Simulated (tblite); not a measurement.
**GFN1-xTB run of CH4O3Si (SMILES O[Si]1(O)CO1)**

We compute energy and forces of CH4O3Si. The job is set up through a Python script.

The results are computed with tblite 0.8.0.

20 further runs of the same task are left out: 20 set aside as unsound or not needed.

## 1. The system as given

CH4O3Si: 9 atoms, total charge 0, spin state singlet. SMILES: `O[Si]1(O)CO1`. The coordinates come from a GFN2-xTB relaxation. This is one conformer, not always the lowest.

Bond lengths: O1–Si2 1.610 Å, Si2–O3 1.610 Å, Si2–C4 1.837 Å, Si2–O5 1.644 Å, C4–O5 1.499 Å, O1–H6 0.954 Å, O3–H7 0.954 Å, C4–H8 1.081 Å, C4–H9 1.081 Å. Some angles: O1–Si2–O3 106.1°, O1–Si2–C4 124.8°, O1–Si2–O5 120.5°, O3–Si2–C4 124.8°, O3–Si2–O5 120.5°, C4–Si2–O5 50.7°, Si2–C4–O5 58.0°, Si2–O5–C4 71.4°, Si2–O1–H6 118.9°, Si2–O3–H7 118.9°.

## 2. Energy and forces at GFN1-xTB

geom.xyz

```xyz
9

O     -0.904830     0.240110    -1.714940
Si     0.121800     0.065600    -0.487060
O      1.572920    -0.163120    -1.146990
C     -0.352210    -0.455270     1.209650
O     -0.043510     0.972750     0.873670
H     -1.723000     0.709620    -1.569740
H      2.351180     0.021700    -0.626500
H      0.356680    -0.836440     1.930630
H     -1.379030    -0.554950     1.531280
```

script.py

```python
import json
import numpy as np
from tblite.interface import Calculator
from tblite.interface import symbols_to_numbers

symbols = list(map(str, np.loadtxt("geom.xyz", skiprows=2, usecols=0, dtype=str, ndmin=1)))
numbers = np.array(symbols_to_numbers(symbols))
positions = np.loadtxt("geom.xyz", skiprows=2, usecols=(1, 2, 3), ndmin=2) / 0.529177210903

calc = Calculator("GFN1-xTB", numbers, positions, charge=0, uhf=0)
calc.set("accuracy", 0.1)
result = calc.singlepoint()

print(f"total energy: {result.get('energy') * 627.5095:.8f} kcal/mol")
eps = np.atleast_2d(result.get("orbital-energies")) * 27.211386
occ = np.atleast_2d(result.get("orbital-occupations"))
filled = occ.sum(axis=0) if eps.shape[0] == 1 else occ[0]
homo = np.nonzero(filled > 0.5)[0].max()
print(f"HOMO {eps[0, homo]:.4f} eV")
if homo + 1 < eps.shape[1]:
    print(f"LUMO {eps[0, homo + 1]:.4f} eV, gap {eps[0, homo + 1] - eps[0, homo]:.4f} eV")
mu = result.get("dipole") * 2.541746
print(f"Dipole moment: {np.linalg.norm(mu):.4f} D, components " + " ".join(f"{c:.4f}" for c in mu))
q = result.get("charges")
g = result.get("gradient")
print("atom     charge      dE/dx        dE/dy        dE/dz   (Eh/bohr)")
for i, s in enumerate(symbols):
    print(f"{s:<2}{i + 1:<3} {q[i]:9.4f} {g[i, 0]:12.7f} {g[i, 1]:12.7f} {g[i, 2]:12.7f}")
print(f"gradient norm {np.linalg.norm(g):.6f} Eh/bohr")
out = {k: np.asarray(result.get(k)).tolist() for k in ("energy", "gradient", "charges", "dipole", "orbital-energies", "orbital-occupations")}
out.update(symbols=symbols, positions=(positions * 0.529177210903).tolist())
json.dump(out, open("results.json", "w"))
```

On the command line:

```console
python script.py
```

The log of the run:

```text
------------------------------------------------------------
  cycle        total energy    energy error   density error
------------------------------------------------------------
      1     -19.96079841879  -2.0107293E+01   7.3903850E-01
      2     -20.32685322462  -3.6605481E-01   3.7685502E-01
      3     -20.31415965820   1.2693566E-02   1.8909105E-01
      4     -20.32853908685  -1.4379429E-02   8.3126525E-02
      5     -20.35118555970  -2.2646473E-02   1.4330316E-02
      6     -20.35144960477  -2.6404508E-04   3.5653812E-03
      7     -20.35149371581  -4.4111032E-05   1.4605466E-03
      8     -20.35150040865  -6.6928461E-06   2.5560840E-04
      9     -20.35150067288  -2.6423125E-07   3.2407367E-05
     10     -20.35150067254   3.4670933E-10   1.3037138E-05
     11     -20.35150067314  -6.0002492E-10   4.5962840E-06
     12     -20.35150067322  -8.1495699E-11   5.8596836E-07
------------------------------------------------------------

 total:                                   0.007 sec
total energy: -12770.76001170 kcal/mol
HOMO -10.8523 eV
LUMO -5.3680 eV, gap 5.4843 eV
Dipole moment: 0.7932 D, components -0.1996 -0.5046 0.5785
atom     charge      dE/dx        dE/dy        dE/dz   (Eh/bohr)
O 1     -0.4836    0.0057825   -0.0058846   -0.0061132
Si2      0.5812    0.0009583    0.0100853    0.0024347
O 3     -0.4836   -0.0038949   -0.0038680   -0.0085945
C 4      0.0960   -0.0009895    0.0133306    0.0140718
O 5     -0.4771   -0.0025110   -0.0195687   -0.0029416
H 6      0.3712    0.0025175    0.0017327    0.0084084
H 7      0.3708   -0.0052674    0.0027548    0.0067076
H 8      0.0125   -0.0007241    0.0011061   -0.0075288
H 9      0.0127    0.0041288    0.0003118   -0.0064444
gradient norm 0.037014 Eh/bohr
```

Wall time 0.21 s (1 thread of Intel Xeon at 2.50GHz (Skylake/Cascade Lake), shared host).

## 3. Summary of results

Level: GFN1-xTB.

| quantity | value |
| --- | --- |
| total energy | -20.35150 Eh |
| dipole moment | 0.79 D |
| HOMO energy | -10.85 eV |
| LUMO energy | -5.37 eV |
| HOMO–LUMO gap | 5.48 eV |
| largest force on an atom | 1.026 eV/Å |

The largest force is 1.03 eV/Å: the shape isn't a stationary point for this species at this level.
